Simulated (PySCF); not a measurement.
# NiI4 (-2): ligand-field states

What do calculations give for the ligand-field states of NiI4 (-2)?

Computed with PySCF 2.14.0 and routines of our own; the level stands in each step. Atoms count from 0.

## 1. The system as given

5 atoms, charge -2, states of the metal's open shell are computed; geometry from: model geometry, bond lengths from ionic radii.

## 2. Ligand-field states: state-averaged CASSCF in water

The job: settings as JSON, then the geometry in Å.

```
{"job": {"kind": "lf", "basis": {"metal": "x2c-TZVPall", "ligand": "x2c-SVPall"}, "nevpt": true, "solvent": "water"}, "charge": -2, "metal": "Ni", "open_shell": "d8"}
Ni     0.000000     0.000000     0.000000
I      1.518431     1.518431     1.518432
I     -1.518431    -1.518431     1.518432
I     -1.518431     1.518431    -1.518432
I      1.518431    -1.518431    -1.518432
```

Method: state-averaged CASSCF of the metal d shell, SC-NEVPT2 on the averaged canonical orbitals, state-interaction spin-orbit coupling.

On the command line:

```console
$ OMP_NUM_THREADS=1 python lf_run.py task.json out
```

This one command runs all jobs of the session in turn.

Log:

```text
basis functions 192, electrons 242, active (8e, 5o)
stage 1: DIIS on the effective Fock matrix, level shift 0.30
cycle   1  E = -29954.7979055544  dE = -2.995e+04  max|g| = 4.570e+00
cycle   2  E = -29954.9725264041  dE = -1.746e-01  max|g| = 4.336e+00
cycle   3  E = -29950.4322479099  dE =  4.540e+00  max|g| = 6.498e+00
cycle   4  E = -29967.0093474670  dE = -1.658e+01  max|g| = 1.281e+00
cycle   5  E = -29967.2102010936  dE = -2.009e-01  max|g| = 7.446e-01
cycle   6  E = -29967.7807777854  dE = -5.706e-01  max|g| = 1.458e-01
cycle   7  E = -29967.8011502580  dE = -2.037e-02  max|g| = 9.895e-02
cycle   8  E = -29967.7630072629  dE =  3.814e-02  max|g| = 1.213e-01
cycle   9  E = -29967.7495704446  dE =  1.344e-02  max|g| = 1.313e-01
cycle  10  E = -29967.7418867901  dE =  7.684e-03  max|g| = 1.187e-01
cycle  11  E = -29967.7819472588  dE = -4.006e-02  max|g| = 9.031e-02
cycle  12  E = -29967.8381590237  dE = -5.621e-02  max|g| = 1.280e-01
cycle  13  E = -29967.7761138072  dE =  6.205e-02  max|g| = 1.431e-01
cycle  14  E = -29967.6464432861  dE =  1.297e-01  max|g| = 2.355e-01
cycle  15  E = -29967.5649915563  dE =  8.145e-02  max|g| = 2.998e-01
stage 2: quasi-Newton rotations from the point of smallest gradient
cycle  17  E = -29967.8667246952  dE = -8.478e-02  max|g| = 8.119e-02
cycle  19  E = -29967.8748358526  dE = -8.111e-03  max|g| = 3.122e-02
cycle  20  E = -29967.8774754455  dE = -2.640e-03  max|g| = 2.345e-02
cycle  21  E = -29967.8784784918  dE = -1.003e-03  max|g| = 5.074e-03
cycle  22  E = -29967.8784918279  dE = -1.334e-05  max|g| = 9.927e-04
cycle  23  E = -29967.8784923962  dE = -5.683e-07  max|g| = 1.740e-04
cycle  24  E = -29967.8784924357  dE = -3.955e-08  max|g| = 3.831e-05
cycle  25  E = -29967.8784924384  dE = -2.714e-09  max|g| = 1.120e-05
cycle  26  E = -29967.8784924386  dE = -2.256e-10  max|g| = 4.830e-06
converged average energy = -29967.8784924386

 mult deg   label        CASSCF/cm-1   NEVPT2/cm-1
   3   3   3T1                 0.0           0.0
   3   3   3T2              1259.6        2392.9
   3   1   3A2              2784.3        5253.1
   1   3   1T2             16019.8       14226.3
   1   2   1E              16603.4       15116.1
   3   3   3T1             19714.9       17511.8
   1   3   1T2             24659.0       22768.9
   1   3   1T1             25531.5       24294.0
   1   1   1A1             25844.5       24710.6
   1   2   1E              25632.1       24766.8
   1   1   1A1             60946.9       52419.2

spin-orbit levels / cm-1
      0.00  x1  3T1 1.00
    311.66  x3  3T1 0.96 3T2 0.04
    835.07  x2  3T1 0.84 3T2 0.16
   1134.62  x3  3T1 0.93 3T2 0.07
   3260.90  x3  3T2 0.85 3A2 0.08 3T1 0.07
   3261.65  x3  3T2 0.96 3T1 0.04
   3540.19  x1  3T2 1.00
   3543.03  x2  3T2 0.84 3T1 0.16
   6351.20  x3  3A2 0.92 3T2 0.08
  14975.28  x3  1T2 0.93 3T1 0.07
  15690.63  x2  1E 0.86 3T1 0.13
  18310.48  x3  3T1 0.93 1T2 0.07
  18455.08  x2  3T1 0.87 1E 0.13
  18694.06  x3  3T1 1.00
  18930.79  x1  3T1 1.00
  23672.70  x3  1T2 1.00
  25188.83  x2  1T1 1.00
  25188.84  x1  1T1 1.00
  25603.42  x1  1A1 1.00
  25668.67  x2  1E 1.00
  53364.97  x1  1A1 1.00
```

Run time: 49 s. Hardware: 1 thread of Arm Neoverse V1, shared host; peak memory 0.64 GiB.

From this job:

| quantity | value |
| --- | --- |
| spin-orbit constant ζ | 608 cm⁻¹ |

Powder susceptibility:

| T (K) | χT (cm³ K/mol) | μ(eff) |
| --- | --- | --- |
| 2 | 0.031 | 0.50 |
| 5 | 0.078 | 0.79 |
| 10 | 0.156 | 1.12 |
| 20 | 0.311 | 1.58 |
| 30 | 0.467 | 1.93 |
| 50 | 0.778 | 2.50 |
| 75 | 1.160 | 3.04 |
| 100 | 1.506 | 3.47 |
| 150 | 2.022 | 4.02 |
| 200 | 2.328 | 4.31 |
| 250 | 2.510 | 4.48 |
| 300 | 2.624 | 4.58 |

Orbitals, density, ELF and potential are computed afterwards from the orbital file.

The spin density lies nearest to Ni0 97 %.

## 3. Ligand-field states: state-averaged CASSCF (angle to the S4 axis at 45°) in water

The job: settings as JSON, then the geometry in Å.

```
{"job": {"kind": "lf", "basis": {"metal": "x2c-TZVPall", "ligand": "x2c-SVPall"}, "nevpt": true, "solvent": "water", "reuse": true}, "charge": -2, "metal": "Ni", "open_shell": "d8"}
Ni     0.000000     0.000000     0.000000
I      1.315000     1.315000     1.859691
I     -1.315000    -1.315000     1.859691
I     -1.315000     1.315000    -1.859691
I      1.315000    -1.315000    -1.859691
```

Method: state-averaged CASSCF of the metal d shell, SC-NEVPT2 on the averaged canonical orbitals, state-interaction spin-orbit coupling.

Log:

```text
basis functions 192, electrons 242, active (8e, 5o)
start from the orbitals of the previous structure
stage 1: DIIS on the effective Fock matrix, level shift 0.30
cycle   1  E = -29965.1763203358  dE = -2.997e+04  max|g| = 3.818e+00
cycle   2  E = -29967.3486710448  dE = -2.172e+00  max|g| = 7.440e-01
cycle   3  E = -29967.7313050325  dE = -3.826e-01  max|g| = 3.210e-01
cycle   4  E = -29967.6650759068  dE =  6.623e-02  max|g| = 2.743e-01
cycle   5  E = -29967.7588812951  dE = -9.381e-02  max|g| = 1.122e-01
cycle   6  E = -29967.7971567403  dE = -3.828e-02  max|g| = 9.087e-02
cycle   7  E = -29967.8461179812  dE = -4.896e-02  max|g| = 9.492e-02
cycle   8  E = -29967.7904794598  dE =  5.564e-02  max|g| = 9.924e-02
cycle   9  E = -29967.7335496332  dE =  5.693e-02  max|g| = 1.326e-01
cycle  10  E = -29967.6290826381  dE =  1.045e-01  max|g| = 2.373e-01
cycle  11  E = -29967.4917783290  dE =  1.373e-01  max|g| = 3.752e-01
cycle  12  E = -29967.4075391474  dE =  8.424e-02  max|g| = 4.473e-01
cycle  13  E = -29967.3300353259  dE =  7.750e-02  max|g| = 5.267e-01
cycle  14  E = -29967.0513736805  dE =  2.787e-01  max|g| = 8.374e-01
cycle  15  E = -29966.8998941605  dE =  1.515e-01  max|g| = 1.003e+00
stage 2: quasi-Newton rotations from the point of smallest gradient
cycle  17  E = -29967.8568643124  dE = -5.971e-02  max|g| = 6.679e-02
cycle  18  E = -29967.8583935801  dE = -1.529e-03  max|g| = 3.208e-02
cycle  19  E = -29967.8588232899  dE = -4.297e-04  max|g| = 5.151e-03
cycle  20  E = -29967.8588608291  dE = -3.754e-05  max|g| = 1.628e-03
cycle  21  E = -29967.8588681072  dE = -7.278e-06  max|g| = 6.042e-04
cycle  22  E = -29967.8588687441  dE = -6.369e-07  max|g| = 1.561e-04
cycle  23  E = -29967.8588687990  dE = -5.496e-08  max|g| = 3.835e-05
cycle  24  E = -29967.8588688036  dE = -4.544e-09  max|g| = 9.813e-06
converged average energy = -29967.8588688036

 mult deg   label        CASSCF/cm-1   NEVPT2/cm-1
   3   1   3A2                 0.0           0.0
   3   2   3E                943.0        1903.9
   3   2   3E               1511.5        2965.3
   3   1   3B2              2809.2        5464.0
   3   1   3B1              3509.4        6767.7
   1   1   1B2             16435.7       14879.3
   1   1   1B1             16539.7       14974.1
   1   2   1E              16696.8       15657.3
   1   1   1A1             17865.5       17587.8
   3   2   3E              19949.7       18161.1
   3   1   3A2             21307.2       20500.4
   1   2   1E              25311.0       24100.0
   1   2   1E              25567.5       24560.6
   1   1   1B2             25413.8       24614.9
   1   1   1A1             25727.7       25042.1
   1   1   1B1             25931.9       25724.3
   1   1   1A2             27568.9       27976.0
   1   1   1A1             27607.5       28050.4
   1   1   1A1             61649.3       53901.9

spin-orbit levels / cm-1
      0.00  x1  3A2 0.89 3E 0.08 3E 0.03
    142.61  x2  3A2 0.92 3E 0.05
   1664.60  x1  3E 0.84 3E 0.16
   1715.45  x1  3E 0.74 3E 0.23
   2092.55  x1  3E 0.81 3E 0.15 3B2 0.05
   2239.67  x1  3E 0.77 3E 0.22
   2261.53  x2  3E 0.92 3A2 0.05
   3312.75  x2  3E 0.94 3A2 0.03
   3351.56  x1  3E 0.84 3E 0.16
   3599.24  x1  3E 0.74 3E 0.18 3A2 0.08
   3669.12  x1  3E 0.72 3E 0.23 3B1 0.04
   3820.90  x1  3E 0.85 3E 0.14
   5643.42  x2  3B2 0.84 3B1 0.13
   5994.84  x1  3B2 0.94 3E 0.05
   7286.23  x1  3B1 0.95 3E 0.05
   7442.21  x2  3B1 0.84 3B2 0.14
  15113.72  x1  1B2 0.93 3E 0.07
  15154.54  x1  1B1 0.92 3E 0.08
  15893.20  x2  1E 0.92 3E 0.06
  17483.20  x1  1A1 0.74 3E 0.20 3A2 0.07
  18432.47  x1  3E 0.93 1B2 0.07
  18470.31  x1  3E 0.92 1B1 0.08
  18658.10  x2  3E 0.94 1E 0.06
  18835.79  x1  3E 1.00
  19083.96  x1  3E 0.79 1A1 0.21
  20954.87  x2  3A2 0.98
  21072.45  x1  3A2 0.93 1A1 0.05
  24485.57  x2  1E 1.00
  24943.12  x2  1E 1.00
  25008.02  x1  1B2 1.00
```

It took 42 s on 1 thread of Arm Neoverse V1, shared host; peak memory 0.62 GiB.

Key values:

| quantity | value |
| --- | --- |
| spin-orbit constant ζ | 608 cm⁻¹ |

Powder susceptibility:

| T (K) | χT (cm³ K/mol) | μ(eff) |
| --- | --- | --- |
| 2 | 0.047 | 0.61 |
| 20 | 0.467 | 1.93 |
| 100 | 1.735 | 3.73 |
| 300 | 2.116 | 4.11 |

## 4. Ligand-field states: state-averaged CASSCF (angle to the S4 axis at 50°) in water

The job: settings as JSON, then the geometry in Å.

```
{"job": {"kind": "lf", "basis": {"metal": "x2c-TZVPall", "ligand": "x2c-SVPall"}, "nevpt": true, "solvent": "water", "reuse": true}, "charge": -2, "metal": "Ni", "open_shell": "d8"}
Ni     0.000000     0.000000     0.000000
I      1.424606     1.424606     1.690531
I     -1.424606    -1.424606     1.690531
I     -1.424606     1.424606    -1.690531
I      1.424606    -1.424606    -1.690531
```

Level: state-averaged CASSCF of the metal d shell, SC-NEVPT2 on the averaged canonical orbitals, state-interaction spin-orbit coupling.

Log:

```text
basis functions 192, electrons 242, active (8e, 5o)
start from the orbitals of the previous structure
stage 1: DIIS on the effective Fock matrix, level shift 0.30
cycle   1  E = -29966.8474560744  dE = -2.997e+04  max|g| = 2.322e+00
cycle   2  E = -29967.6632497404  dE = -8.158e-01  max|g| = 4.118e-01
cycle   3  E = -29967.7817156631  dE = -1.185e-01  max|g| = 1.854e-01
cycle   4  E = -29967.7725564115  dE =  9.159e-03  max|g| = 9.276e-02
cycle   5  E = -29967.8341639109  dE = -6.161e-02  max|g| = 8.655e-02
cycle   6  E = -29967.8055910441  dE =  2.857e-02  max|g| = 8.617e-02
cycle   7  E = -29967.8415959308  dE = -3.600e-02  max|g| = 1.151e-01
cycle   8  E = -29967.8508244286  dE = -9.228e-03  max|g| = 1.451e-01
cycle   9  E = -29967.8361438379  dE =  1.468e-02  max|g| = 1.519e-01
cycle  10  E = -29967.7990551655  dE =  3.709e-02  max|g| = 1.205e-01
cycle  11  E = -29967.7379802546  dE =  6.107e-02  max|g| = 1.148e-01
cycle  12  E = -29967.6475409773  dE =  9.044e-02  max|g| = 1.348e-01
cycle  13  E = -29967.5039645396  dE =  1.436e-01  max|g| = 3.190e-01
cycle  14  E = -29967.3272886580  dE =  1.767e-01  max|g| = 5.104e-01
cycle  15  E = -29967.0617255645  dE =  2.656e-01  max|g| = 7.884e-01
stage 2: quasi-Newton rotations from the point of smallest gradient
cycle  17  E = -29967.8699178127  dE = -6.433e-02  max|g| = 7.256e-02
cycle  19  E = -29967.8735543971  dE = -3.637e-03  max|g| = 2.152e-02
cycle  20  E = -29967.8746769858  dE = -1.123e-03  max|g| = 5.262e-03
cycle  21  E = -29967.8747336743  dE = -5.669e-05  max|g| = 2.885e-03
cycle  22  E = -29967.8747403920  dE = -6.718e-06  max|g| = 5.390e-04
cycle  23  E = -29967.8747408577  dE = -4.657e-07  max|g| = 1.986e-04
cycle  24  E = -29967.8747409252  dE = -6.752e-08  max|g| = 5.027e-05
cycle  25  E = -29967.8747409290  dE = -3.816e-09  max|g| = 1.538e-05
cycle  26  E = -29967.8747409295  dE = -4.111e-10  max|g| = 3.219e-06
converged average energy = -29967.8747409295

 mult deg   label        CASSCF/cm-1   NEVPT2/cm-1
   3   1   3A2                 0.0           0.0
   3   2   3E                501.1         982.1
   3   2   3E               1383.2        2655.7
   3   1   3B2              2061.3        3936.7
   3   1   3B1              3145.1        5970.5
   1   1   1B2             16258.7       14613.4
   1   2   1E              16385.0       14973.0
   1   1   1B1             16564.8       15028.1
   1   1   1A1             17292.2       16451.1
   3   2   3E              19822.4       17801.6
   3   1   3A2             20552.2       19025.8
   1   2   1E              25011.7       23422.6
   1   1   1B2             25014.6       23611.9
   1   2   1E              25517.6       24384.4
   1   1   1A1             25711.2       24837.2
   1   1   1B1             25765.4       25190.1
   1   1   1A2             26613.2       26185.0
   1   1   1A1             26709.9       26375.7
   1   1   1A1             61300.7       53128.4

spin-orbit levels / cm-1
      0.00  x1  3A2 0.78 3E 0.20
    179.87  x2  3A2 0.84 3E 0.12 3E 0.03
    884.32  x1  3E 0.92 3E 0.08
   1030.64  x1  3E 0.70 3E 0.17 3A2 0.13
   1375.71  x1  3E 0.84 3E 0.09 3B2 0.07
   1494.54  x2  3E 0.84 3A2 0.11 3B2 0.04
   1600.16  x1  3E 0.86 3E 0.13
   3123.26  x2  3E 0.92 3A2 0.04 3B1 0.03
   3134.01  x1  3E 0.92 3E 0.08
   3276.10  x1  3E 0.80 3E 0.14 3B1 0.06
   3398.01  x1  3E 0.81 3E 0.09 3A2 0.09
   3497.93  x1  3E 0.91 3E 0.09
   4330.02  x2  3B2 0.89 3B1 0.07 3E 0.04
   4627.65  x1  3B2 0.92 3E 0.08
   6634.50  x1  3B1 0.93 3E 0.06
   6698.64  x2  3B1 0.89 3B2 0.07
  14955.68  x1  1B2 0.92 3E 0.07
  15267.35  x1  1B1 0.89 3E 0.10
  15325.90  x2  1E 0.93 3E 0.04
  16555.70  x1  1A1 0.82 3E 0.09 3A2 0.08
  18201.41  x1  3E 0.93 1B2 0.07
  18281.36  x1  3E 0.90 1B1 0.10
  18381.36  x2  3E 0.93 1E 0.05
  18588.05  x1  3E 1.00
  18705.27  x1  3E 0.86 1A1 0.12
  19625.09  x2  3A2 0.96
  19754.83  x1  3A2 0.90 1A1 0.05 3E 0.04
  23925.75  x2  1E 1.00
  24118.17  x1  1B2 1.00
  24880.20  x2  1E 1.00
```

Wall time 44 s (1 thread of Arm Neoverse V1, shared host); peak memory 0.66 GiB.

Key values:

| quantity | value |
| --- | --- |
| spin-orbit constant ζ | 608 cm⁻¹ |

Powder susceptibility:

| T (K) | χT (cm³ K/mol) | μ(eff) |
| --- | --- | --- |
| 2 | 0.043 | 0.58 |
| 20 | 0.425 | 1.84 |
| 100 | 1.781 | 3.77 |
| 300 | 2.399 | 4.38 |

## 5. Ligand-field states: state-averaged CASSCF (angle to the S4 axis at 60°) in water

The job: settings as JSON, then the geometry in Å.

```
{"job": {"kind": "lf", "basis": {"metal": "x2c-TZVPall", "ligand": "x2c-SVPall"}, "nevpt": true, "solvent": "water", "reuse": true}, "charge": -2, "metal": "Ni", "open_shell": "d8"}
Ni     0.000000     0.000000     0.000000
I      1.610540     1.610540     1.315000
I     -1.610540    -1.610540     1.315000
I     -1.610540     1.610540    -1.315000
I      1.610540    -1.610540    -1.315000
```

Method: state-averaged CASSCF of the metal d shell, SC-NEVPT2 on the averaged canonical orbitals, state-interaction spin-orbit coupling.

Log:

```text
basis functions 192, electrons 242, active (8e, 5o)
start from the orbitals of the previous structure
stage 1: DIIS on the effective Fock matrix, level shift 0.30
cycle   1  E = -29965.2348450844  dE = -2.997e+04  max|g| = 3.595e+00
cycle   2  E = -29967.4169679677  dE = -2.182e+00  max|g| = 4.737e-01
cycle   3  E = -29967.7294285964  dE = -3.125e-01  max|g| = 2.013e-01
cycle   4  E = -29967.6565423921  dE =  7.289e-02  max|g| = 2.272e-01
cycle   5  E = -29967.6592607247  dE = -2.718e-03  max|g| = 1.455e-01
cycle   6  E = -29967.7438270976  dE = -8.457e-02  max|g| = 1.032e-01
cycle   7  E = -29967.8096832448  dE = -6.586e-02  max|g| = 1.458e-01
cycle   8  E = -29967.5044300258  dE =  3.053e-01  max|g| = 4.089e-01
cycle   9  E = -29967.0462161177  dE =  4.582e-01  max|g| = 7.545e-01
cycle  10  E = -29966.8376476081  dE =  2.086e-01  max|g| = 9.869e-01
cycle  11  E = -29966.8039022582  dE =  3.375e-02  max|g| = 1.063e+00
cycle  12  E = -29966.8872807413  dE = -8.338e-02  max|g| = 9.925e-01
cycle  13  E = -29966.9739502764  dE = -8.667e-02  max|g| = 9.051e-01
cycle  14  E = -29967.0666802213  dE = -9.273e-02  max|g| = 8.077e-01
cycle  15  E = -29967.0421970827  dE =  2.448e-02  max|g| = 8.372e-01
stage 2: quasi-Newton rotations from the point of smallest gradient
cycle  17  E = -29967.8564533102  dE = -1.126e-01  max|g| = 8.436e-02
cycle  19  E = -29967.8712354398  dE = -1.478e-02  max|g| = 3.814e-02
cycle  20  E = -29967.8740684396  dE = -2.833e-03  max|g| = 2.584e-02
cycle  21  E = -29967.8750727875  dE = -1.004e-03  max|g| = 3.249e-03
cycle  22  E = -29967.8750957865  dE = -2.300e-05  max|g| = 1.141e-03
cycle  23  E = -29967.8750993995  dE = -3.613e-06  max|g| = 3.248e-04
cycle  24  E = -29967.8750996251  dE = -2.256e-07  max|g| = 1.758e-04
cycle  25  E = -29967.8750996613  dE = -3.616e-08  max|g| = 5.667e-05
cycle  26  E = -29967.8750996650  dE = -3.696e-09  max|g| = 1.739e-05
cycle  27  E = -29967.8750996654  dE = -4.002e-10  max|g| = 4.235e-06
converged average energy = -29967.8750996654

 mult deg   label        CASSCF/cm-1   NEVPT2/cm-1
   3   2   3E                  0.0           0.0
   3   1   3A2               634.2        1191.5
   3   1   3B2               907.9        1752.3
   3   2   3E               1782.7        3378.3
   3   1   3B1              3028.7        5728.4
   1   1   1A1             16289.2       14441.7
   1   2   1E              16179.4       14482.5
   1   1   1B2             16277.0       14760.3
   1   1   1B1             17303.4       16468.3
   3   1   3A2             19340.0       16959.2
   3   2   3E              20259.2       18482.8
   1   1   1A2             24812.0       23191.4
   1   1   1B2             24970.4       23246.8
   1   2   1E              24876.6       23277.8
   1   1   1A1             25184.8       24164.3
   1   2   1E              26241.2       25514.2
   1   1   1B1             26176.3       25638.5
   1   1   1A1             26500.6       25933.5
   1   1   1A1             61191.8       52902.4

spin-orbit levels / cm-1
      0.00  x1  3E 0.92 3A2 0.07
    131.03  x1  3E 0.98
    375.79  x2  3E 0.84 3A2 0.08 3B2 0.07
    621.59  x1  3E 0.79 3B2 0.18
   1024.63  x1  3E 0.96 3E 0.03
   1634.23  x1  3A2 0.81 3E 0.14 3E 0.05
   1810.38  x2  3A2 0.84 3E 0.06 3E 0.05
   2523.53  x2  3B2 0.86 3E 0.10
   2812.49  x1  3B2 0.82 3E 0.18
   3928.56  x1  3E 0.86 3B1 0.11 3E 0.03
   4046.09  x1  3E 0.98
   4046.99  x2  3E 0.87 3A2 0.07 3B1 0.06
   4270.20  x1  3E 0.97
   4340.26  x1  3E 0.85 3A2 0.12
   6627.98  x2  3B1 0.92 3E 0.06
   6685.93  x1  3B1 0.89 3E 0.11
  14912.17  x1  1A1 0.90 3A2 0.08
  15024.97  x2  1E 0.91 3A2 0.06
  15349.24  x1  1B2 0.94 3E 0.05
  16771.53  x1  1B1 0.82 3E 0.17
  17773.66  x2  3A2 0.92 1E 0.06
  17799.04  x1  3A2 0.89 1A1 0.09
  19069.50  x1  3E 0.95 1B2 0.05
  19286.16  x2  3E 0.97
  19318.13  x1  3E 0.83 1B1 0.17
  19471.33  x1  3E 1.00
  19541.89  x1  3E 0.96
  23897.81  x1  1A2 1.00
  23960.17  x1  1B2 1.00
  23993.39  x2  1E 1.00
```

Run time: 46 s. Hardware: 1 thread of Arm Neoverse V1, shared host; peak memory 0.66 GiB.

Key values:

| quantity | value |
| --- | --- |
| spin-orbit constant ζ | 608 cm⁻¹ |

Powder susceptibility:

| T (K) | χT (cm³ K/mol) | μ(eff) |
| --- | --- | --- |
| 2 | 0.048 | 0.62 |
| 20 | 0.480 | 1.96 |
| 100 | 1.872 | 3.87 |
| 300 | 2.573 | 4.54 |

[end of part 1 of 2]
